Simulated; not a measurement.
# YbAu2Si2 (ThCr2Si2 type): bands and what follows from them

What do the bands of YbAu2Si2 (ThCr2Si2 type) imply? The runs give the Fermi surface and transport coefficients.

Computed with an electronic-structure code (DFT PBEsol, scalar-relativistic, plane waves, PAW, unless a step's input says otherwise).

7 further runs of the same task are left out: 2 that didn't finish, 5 set aside as unsound or not needed.

## (1) The starting structure

It takes space group I4/mmm (No. 139, tetragonal). Conventional cell: a = 4.287 Å, b = 4.287 Å, c = 10.051 Å, α = 90.00°, β = 90.00°, γ = 90.00°. Yb (site symmetry 4/mmm) has 8 Si at 3.24 Å and 8 Au at 3.30 Å as nearest neighbours. Au (site symmetry -4m2) has 4 Si at 2.54 Å as nearest neighbours. Around Si (site symmetry 4mm) lie 1 Si at 2.30 Å and 4 Au at 2.54 Å and 4 Yb at 3.24 Å.

Structure file:

```xyz
5
Lattice="-2.1434 2.1434 5.0257 2.1434 -2.1434 5.0257 2.1434 2.1434 -5.0257" Properties=species:S:1:pos:R:3 pbc="T T T"
Yb    0.0000    0.0000    0.0000
Au    0.0000    2.1434    2.5128
Au    2.1434    0.0000    2.5128
Si    0.0000    0.0000    3.8763
Si    0.0000    0.0000    6.1750
```

Origin of the cell: volume kept, shape and atoms relaxed. At PBEsol, an earlier run found -2.15 GPa for this cell of 18.470 Å³/atom (10×10×10 mesh), no gap.

## (2) Bands on a fine mesh, Fermi surface

The input, input.yaml:

```yaml
crystal:
  lattice:
    - [-2.1433621291, 2.1433621291, 5.0256571371]
    - [2.1433621291, -2.1433621291, 5.0256571371]
    - [2.1433621291, 2.1433621291, -5.0256571371]
  atoms:
    - { symbol: Yb, position: [0.0, 0.0, 0.0] }
    - { symbol: Au, position: [0.75, 0.25, 0.5] }
    - { symbol: Au, position: [0.25, 0.75, 0.5] }
    - { symbol: Si, position: [0.3856534404, 0.3856534404, 0.0] }
    - { symbol: Si, position: [0.6143465596, 0.6143465596, 0.0] }
basis:
  ecutwfc: 420
  ecutrho_ratio: 4
kpoints:
  mp_grid: { grid: [10, 10, 10] }
hamiltonian:
  xc: pbesol
scf:
  occupations: { method: gaussian, width: 0.05 }
output:
  forces: true
  stress: true
  eigenvalues: true
  eigenstates:
    nscf_kmesh: { grid: [14, 14, 14] }
    de_dk: true
    e_range: [-2.5, 2.5]
  write_density: true
  write_potential: true
  elf: true
  volumetric_format: npy
```

The run is started by

```console
$ dft run input.yaml --threads 8 --pin off --max-ram 15360MiB --backend cpu --events-out ev --progress --plain --runs-dir out
```

What it wrote, shortened:

```text
Warning: RAYON_NUM_THREADS=8 ignored (pool sized by the plan → 8); use --threads N
[...]
Pseudopotentials: kind: paw
Pseudopotential: Yb, paw, valence charge 24, recommended cutoff 420 eV (normal), Yb.paw
Pseudopotential: Au, paw, valence charge 19, recommended cutoff 420 eV (normal), Au.paw
Pseudopotential: Si, paw, valence charge 4, recommended cutoff 420 eV (normal), Si.paw
Functional definition: PBEsol
[...]
Crystal: 5 atoms, lattice volume = 92.352 Å³
Basis set: ecut = 420 eV, 1785 PW (Γ), exchange–correlation on 80×80×80 points (8 copies of the dense FFT grid, shifted against one another)
Bands: 42, of which v1, the nominal top of the filled ones, is band 35 counted from 1 (34 counted from 0)
Symmetry: 16 space group operations
Space group: I4/mmm (ITA 139), of the structure as read, at distance tolerance 4.5e-5 Å
k-points: 102 of 1000
[...]
SCF iter   1: F=—  HF=-40936.588896 eV  |F-HF|=—  |Δ(HF+E_count)|=         —  Δρ=1.48e-2  dr2=2.27e-1  ethr=1.77e-3  ⟨swp⟩=6.0  Hψ=19508  notcnv=0  defer=19
[...]
SCF iter  13: F=-40936.565250 eV  HF=-40936.565250 eV  |F-HF|=1.46e-11  |Δ(HF+E_count)|=    0.00e0  Δρ=3.89e-8  dr2=1.57e-12  ethr=1.00e-12  ⟨swp⟩=12.8  Hψ=27225  notcnv=0
[...]
NSCF: frozen V_eff on 244 k-points
SCF converged after 13 iterations
Free energy (F): -40936.565250 eV
[...]
E sigma→0 (E₀):  -40936.563903 eV
Entropy (-TS):   -0.002694 eV (-0.539 meV/atom)
Fermi energy:    15.162530 eV
[...]
--- Forces (eV/Å), atoms counted from 1 ---
  atom   1  Yb    -0.00000000     0.00000000    -0.00000000
  atom   2  Au     0.00000000     0.00000000     0.00000000
  atom   3  Au    -0.00000000     0.00000000     0.00000000
  atom   4  Si    -0.00000000     0.00000000     0.00176472
  atom   5  Si    -0.00000000     0.00000000    -0.00176472
[...]
--- Stress (GPa, compression-positive) ---
       -2.145195       0.000000      -0.000000
        0.000000      -2.145195       0.000000
        0.000000       0.000000      -2.173677
  P = ⅓ Tr σ = -2.1547 GPa (-21.547 kbar)
--- Band table (eV; the first three rows and the last of 102) ---
[...]
--- Fermi surface from the table of eigenstates, both spin states counted (twice the sheets' area in a run without spin) ---
  How far the three rows differ hints at the mesh's error and does not bound it.
  reading                E - E_F (eV)   area (Å⁻²)  resistivity times mean free path along x, y, z (Ω·m²), under one mean free path over the surface
  by tetrahedra                0.0360       21.313  1.5446e-15  1.5446e-15  1.2552e-15
  by the states' slopes       -0.0016       21.050  1.6362e-15  1.6362e-15  1.1858e-15
  on every second point        0.0895       21.218  1.5824e-15  1.5824e-15  1.2222e-15
```

Wall time 11 s (8 threads of Arm Neoverse V1, shared host); peak memory 0.94 GiB.

This gives: volume 18.470 Å³/atom, pressure -2.15 GPa, no gap.

Bands that cross the Fermi level on the 14×14×14 mesh (edges cut at 2.5 eV from it):

| spin | band | lowest (eV) | highest (eV) |
| --- | --- | --- | --- |
| both | 34 | -0.29 | 0.05 |
| both | 35 | -0.28 | 1.33 |
| both | 36 | -0.26 | 2.47 |

The maps below are laid out on this run's own conventional cell (a, b, c = 4.287, 4.287, 10.051 Å).

Density in a lattice plane of the grid's cell (edges 4.29 and 10.05 Å, at 0.000 of the third edge), which holds Yb and Au and Si.

Ten even steps from ' ' (0.06 e/Å³) to '@' (41.06 e/Å³):
```
::..              ..
                    
                    
        ......      
        ::--::      
        ......      
                    
                    
                    
                    
                    
                    
                    
        ......      
        ::--::      
        ......      
                    
                    
::..              ..
@@--              --
```
Columns run along the first of these edges and rows up along the second, over one cell in 10 and 20 even steps from the bottom left corner. Atoms in the plane (fractional): Yb at (0.00, 0.00), Au at (0.50, 0.75), Au at (0.50, 0.25), Si at (0.00, 0.39), Si at (0.00, 0.61).

ELF in the same plane.

Values, 12 rows by 6 columns:
```
0.58 0.23 0.16 0.29 0.16 0.23
0.05 0.20 0.34 0.45 0.34 0.20
0.27 0.29 0.49 0.79 0.49 0.29
0.26 0.68 0.33 0.45 0.33 0.68
0.33 0.58 0.46 0.29 0.45 0.58
0.88 0.73 0.29 0.12 0.29 0.73
0.33 0.58 0.45 0.29 0.46 0.58
0.26 0.68 0.33 0.45 0.33 0.68
0.27 0.29 0.49 0.79 0.49 0.29
0.05 0.20 0.34 0.45 0.34 0.20
0.58 0.23 0.16 0.29 0.16 0.23
0.60 0.71 0.05 0.12 0.05 0.71
```
Columns run along the first of these edges and rows up along the second, over one cell in 6 and 12 even steps from the bottom left corner. Atoms in the plane (fractional): Yb at (0.00, 0.00), Au at (0.50, 0.75), Au at (0.50, 0.25), Si at (0.00, 0.39), Si at (0.00, 0.61).

Both are smooth fields of the valence electrons: close to the nuclei they are not physical.

Outside the cores ELF peaks at 0.88 on the Si–Si line, 1.1 Å from Si; 0.72 on the Si–Au line, 0.9 Å from Si.

## (3) States of the whole zone by energy, transport at constant relaxation time

Changes to input.yaml since step 2:

```diff
@@ -24,9 +24,2 @@
   eigenvalues: true
-  eigenstates:
-    nscf_kmesh: { grid: [14, 14, 14] }
-    de_dk: true
-    e_range: [-2.5, 2.5]
-  write_density: true
-  write_potential: true
-  elf: true
-  volumetric_format: npy
+  states_by_energy: { minimum_broadening: 0.05 }
```

The run is started by

```console
$ dft run input.yaml --threads 8 --pin off --max-ram 15360MiB --backend cpu --events-out ev --progress --plain --runs-dir out
```

What it wrote, shortened:

```text
Warning: RAYON_NUM_THREADS=8 ignored (pool sized by the plan → 8); use --threads N
[...]
[... 5 set-up lines as earlier in the session ...]
[...]
Crystal: 5 atoms, lattice volume = 92.352 Å³
Basis set: ecut = 420 eV, 1785 PW (Γ), exchange–correlation on 80×80×80 points (8 copies of the dense FFT grid, shifted against one another)
Bands: 42, of which v1, the nominal top of the filled ones, is band 35 counted from 1 (34 counted from 0)
[... 2 set-up lines as earlier in the session ...]
k-points: 102 of 1000
[...]
SCF iter   9: F=-40936.565250 eV  HF=-40936.565250 eV  |F-HF|=1.89e-8  |Δ(HF+E_count)|=   9.76e-9  Δρ=3.94e-6  dr2=1.48e-8  ethr=1.43e-10  ⟨swp⟩=11.5  Hψ=23311  notcnv=0
[...]
NSCF: frozen V_eff on 8 k-points
SCF converged after 9 iterations
Free energy (F): -40936.565250 eV
[...]
E sigma→0 (E₀):  -40936.563903 eV
Entropy (-TS):   -0.002694 eV (-0.539 meV/atom)
Fermi energy:    15.162547 eV
[...]
--- Forces (eV/Å), atoms counted from 1 ---
  atom   1  Yb    -0.00000000     0.00000000     0.00000000
  atom   2  Au     0.00000000    -0.00000000     0.00000000
  atom   3  Au    -0.00000000    -0.00000000     0.00000000
  atom   4  Si    -0.00000000    -0.00000000     0.00181182
  atom   5  Si     0.00000000     0.00000000    -0.00181182
[...]
--- Stress (GPa, compression-positive) ---
       -2.145464       0.000000      -0.000000
        0.000000      -2.145464      -0.000000
       -0.000000       0.000000      -2.173890
  P = ⅓ Tr σ = -2.1549 GPa (-21.549 kbar)
--- Band table (eV; the first three rows and the last of 102) ---
[...]
```

It took 11 min on 8 threads of Arm Neoverse V1, shared host; peak memory 2.3 GiB.

In short: volume 18.470 Å³/atom, pressure -2.15 GPa, no gap.

A script then sums the file of states by energy over Fermi windows, for rigid-band transport at a constant relaxation time τ. Negative carriers are holes, and the chemical potential counts from the run's Fermi level:

| T (K) | electrons added (10¹⁹ cm⁻³) | chemical potential (eV) | σ/τ xx (10²⁰/Ω m s) | Seebeck xx (μV/K) | Seebeck zz (μV/K) | Lorenz xx (10⁻⁸ V²/K²) |
| --- | --- | --- | --- | --- | --- | --- |
| 600 | 0 | 0.043 | 4.25 | -28 | -27 | 2.15 |
| 600 | 1 | 0.043 | 4.26 | -28 | -27 | 2.15 |
| 600 | -1 | 0.043 | 4.25 | -28 | -27 | 2.15 |
| 600 | 10 | 0.046 | 4.28 | -28 | -27 | 2.15 |
| 600 | -10 | 0.040 | 4.23 | -29 | -28 | 2.14 |
| 600 | 100 | 0.079 | 4.53 | -23 | -22 | 2.19 |
| 600 | -100 | 0.014 | 4 | -33 | -32 | 2.11 |
| 900 | 0 | 0.093 | 4.49 | -33 | -31 | 2.01 |
| 900 | 1 | 0.093 | 4.49 | -33 | -31 | 2.01 |
| 900 | -1 | 0.093 | 4.49 | -33 | -32 | 2.01 |
| 900 | 10 | 0.096 | 4.51 | -33 | -31 | 2.01 |
| 900 | -10 | 0.090 | 4.47 | -33 | -32 | 2.01 |
| 900 | 100 | 0.122 | 4.68 | -29 | -27 | 2.04 |
| 900 | -100 | 0.069 | 4.31 | -37 | -36 | 1.99 |

## (4) What came out

| quantity | value |
| --- | --- |
| Fermi-surface area, spins summed | 21.31 Å⁻² |
| resistivity × mean free path, xx and zz | 1.54, 1.26 × 10⁻¹⁵ Ω m² |
| largest S²σ/τ along x | at 900 K with 100 × 10¹⁹ cm⁻³ holes, S = -37 μV/K |

What this shows: On the fine mesh the Fermi surface has sheets from 3 bands. Among the cases computed, S²σ/τ along x is largest at 900 K for hole doping of 100 × 10¹⁹ cm⁻³. That is the edge of the range tried, not a located peak. Spin–orbit coupling is left out, though the cell holds Au; in elements this heavy it can shift levels and gaps by tenths of an eV. Spin polarisation wasn't allowed in this run. No U acts on the 4f shell, so its levels can lie too near the Fermi level.
